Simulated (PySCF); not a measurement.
# doublet AlHSClF− at 5 levels

We compute a comparison of 5 runs (UHF/3-21G, U-revPBE/6-311+G**, U-wB97M-V/6-311+G**, U-wB97X/6-311+G**, USVWN5/6-311+G**) of doublet AlHSClF−. The job is set up through a Python script.

Program for the calculation: PySCF 2.14.0.

5 further runs of the same task are left out: 5 set aside as unsound or not needed.

### Step 1. Starting point

AlHSClF−: 5 atoms, total charge -1, spin state doublet. As SMILES of the parent species, `[F][Al]([SH])[Cl]`. The coordinates come from a PBE0-D4/def2-TZVP relaxation. This is one conformer, not always the lowest. That shape belongs to the parent species and isn't relaxed for this state.

Bond lengths: F1–Al2 1.637 Å, Al2–S3 2.155 Å, Al2–Cl4 2.076 Å, S3–H5 1.345 Å. Angles: F1–Al2–S3 118.4°, F1–Al2–Cl4 119.2°, S3–Al2–Cl4 122.4°, Al2–S3–H5 91.8°.

### Step 2. A single-point energy at UHF/3-21G (run 1)

calc.py reads:

```python
from pyscf import gto, scf

mol = gto.M(
    atom='''
F     -1.074800    -1.532300     1.120000
Al    -0.434500    -0.368700     0.162600
S      1.608200     0.228100     0.503500
Cl    -1.607500     0.476200    -1.328000
H      1.558300     1.123100    -0.499600
''',
    verbose=3,
    basis='3-21g',
    spin=1,
    charge=-1,
    max_memory=1860,
)

calc0 = scf.UHF(mol)
calc0.conv_tol = 1e-10
calc0.kernel()
if not calc0.converged:
    calc0 = calc0.newton().run(calc0.mo_coeff, calc0.mo_occ)

etot = calc0.e_tot
print('E = %.10f Eh' % etot)
```

On the command line:

```bash
$ OMP_NUM_THREADS=1 python calc.py
```

Log:

```text
converged SCF energy = -1193.0728809596  <S^2> = 0.75633507  2S+1 = 2.0063251
E = -1193.0728809596 Eh
```

Wall time 0.62 s (1 thread of Intel Xeon 6975P-C (Granite Rapids), shared host); peak memory 0.11 GiB.

### Step 3. A single-point energy at U-revPBE/6-311+G(d,p) (run 2)

job.py reads:

```python
from pyscf import gto, dft

mol = gto.M(
    atom='''
F       -1.074800      -1.532300       1.120000
Al      -0.434500      -0.368700       0.162600
S        1.608200       0.228100       0.503500
Cl      -1.607500       0.476200      -1.328000
H        1.558300       1.123100      -0.499600
''',
    verbose=3,
    spin=1,
    max_memory=1860,
    basis='6-311+g**',
    charge=-1,
)

calc0 = dft.UKS(mol, xc='revpbe')
calc0.grids.level = 5
calc0.conv_tol = 1e-10
calc0.kernel()
if not calc0.converged:
    calc0 = calc0.newton().run(calc0.mo_coeff, calc0.mo_occ)

etot = calc0.e_tot
print(f'total energy: {etot:.8f} hartree')
```

On the command line:

```bash
$ OMP_NUM_THREADS=1 python job.py
```

Log:

```text
converged SCF energy = -1201.26845403775  <S^2> = 0.7527609  2S+1 = 2.002759
total energy: -1201.26845404 hartree
```

Run time: 21 s. Hardware: 1 thread of Intel Xeon 6975P-C (Granite Rapids), shared host; peak memory 0.68 GiB.

Run 3 isn't shown in full; the table further down has it.

### Step 4. A single-point energy at U-wB97X/6-311+G(d,p) (run 4)

input.py reads:

```python
from pyscf import gto, dft

system = gto.M(
    atom=[
    ('F', (-1.074800, -1.532300, 1.120000)),
    ('Al', (-0.434500, -0.368700, 0.162600)),
    ('S', (1.608200, 0.228100, 0.503500)),
    ('Cl', (-1.607500, 0.476200, -1.328000)),
    ('H', (1.558300, 1.123100, -0.499600)),
],
    charge=-1,
    basis='6-311+g**',
    spin=1,
    verbose=3,
    max_memory=1860,
)

mf = dft.UKS(system)
mf.xc = 'wb97x'
mf.conv_tol = 1e-10
mf.grids.level = 5
mf.kernel()
if not mf.converged:
    mf = mf.newton().run(mf.mo_coeff, mf.mo_occ)

energy = mf.e_tot
print(f'total energy: {energy:.8f} hartree')
```

On the command line:

```bash
$ OMP_NUM_THREADS=1 python input.py
```

Log:

```text
WARN: HOMO -0.0611932086886233 >= LUMO -0.0611932086886208

converged SCF energy = -1201.47236787283  <S^2> = 0.75213424  2S+1 = 2.0021331
total energy: -1201.47236787 hartree
```

Run time: 42 s. Hardware: 1 thread of Intel Xeon 6975P-C (Granite Rapids), shared host; peak memory 0.68 GiB.

### Step 5. A single-point energy at USVWN5/6-311+G(d,p) (run 5)

input.xyz reads:

```xyz
5
AlClFHS
F     -1.074800    -1.532300     1.120000
Al    -0.434500    -0.368700     0.162600
S      1.608200     0.228100     0.503500
Cl    -1.607500     0.476200    -1.328000
H      1.558300     1.123100    -0.499600
```

calc.py reads:

```python
from pyscf import gto, dft

system = gto.M(
    atom='input.xyz',
    max_memory=1860,
    basis='6-311+g**',
    spin=1,
    verbose=3,
    charge=-1,
)

mf = dft.UKS(system)
mf.xc = 'svwn'
mf.grids.level = 5
mf.conv_tol = 1e-10
mf.kernel()
if not mf.converged:
    mf = mf.newton().run(mf.mo_coeff, mf.mo_occ)

etot = mf.e_tot
print('E = %.10f Eh' % etot)
```

On the command line:

```bash
$ OMP_NUM_THREADS=1 python calc.py
```

Log:

```text
converged SCF energy = -1197.00790638843  <S^2> = 0.75105774  2S+1 = 2.0010575
E = -1197.0079063884 Eh
```

Run time: 12 s. Hardware: 1 thread of Intel Xeon 6975P-C (Granite Rapids), shared host; peak memory 0.44 GiB.

### Step 6. The series

| run | level | integration grid | nlc grid | energy (Eh) | HOMO energy (eV) | LUMO energy (eV) | ⟨S²⟩ | wall time |
| --- | --- | --- | --- | --- | --- | --- | --- | --- |
| 1 | UHF/3-21G | – | – | -1193.072881 | 0.95 | 6.29 | 0.756 | 0.62 s |
| 2 | U-revPBE/6-311+G** | 5 | – | -1201.268454 | 1.70 | 2.22 | 0.753 | 21 s |
| 3 | U-wB97M-V/6-311+G** | 5 | 1 | -1201.431702 | 0.11 | 3.78 | 0.751 | 1.7 min |
| 4 | U-wB97X/6-311+G** | 5 | – | -1201.472368 | 0.14 | 4.27 | 0.752 | 42 s |
| 5 | USVWN5/6-311+G** | 5 | – | -1197.007906 | 1.51 | 1.87 | 0.751 | 12 s |

### Step 7. Outcome

```
                                 quantity           value
                      run 5: total energy  -1197.00791 Eh
run 5: HOMO energy (highest over α and β)         1.51 eV
 run 5: LUMO energy (lowest over α and β)         1.87 eV
                              run 5: ⟨S²⟩           0.751
```

Totals of different functionals can't be ranked against each other. In runs 1, 2, 3, 4, 5 the HOMO lies above zero, so the outermost electron may be held by the basis alone. All runs together took 2.9 min, the longest 1.7 min.
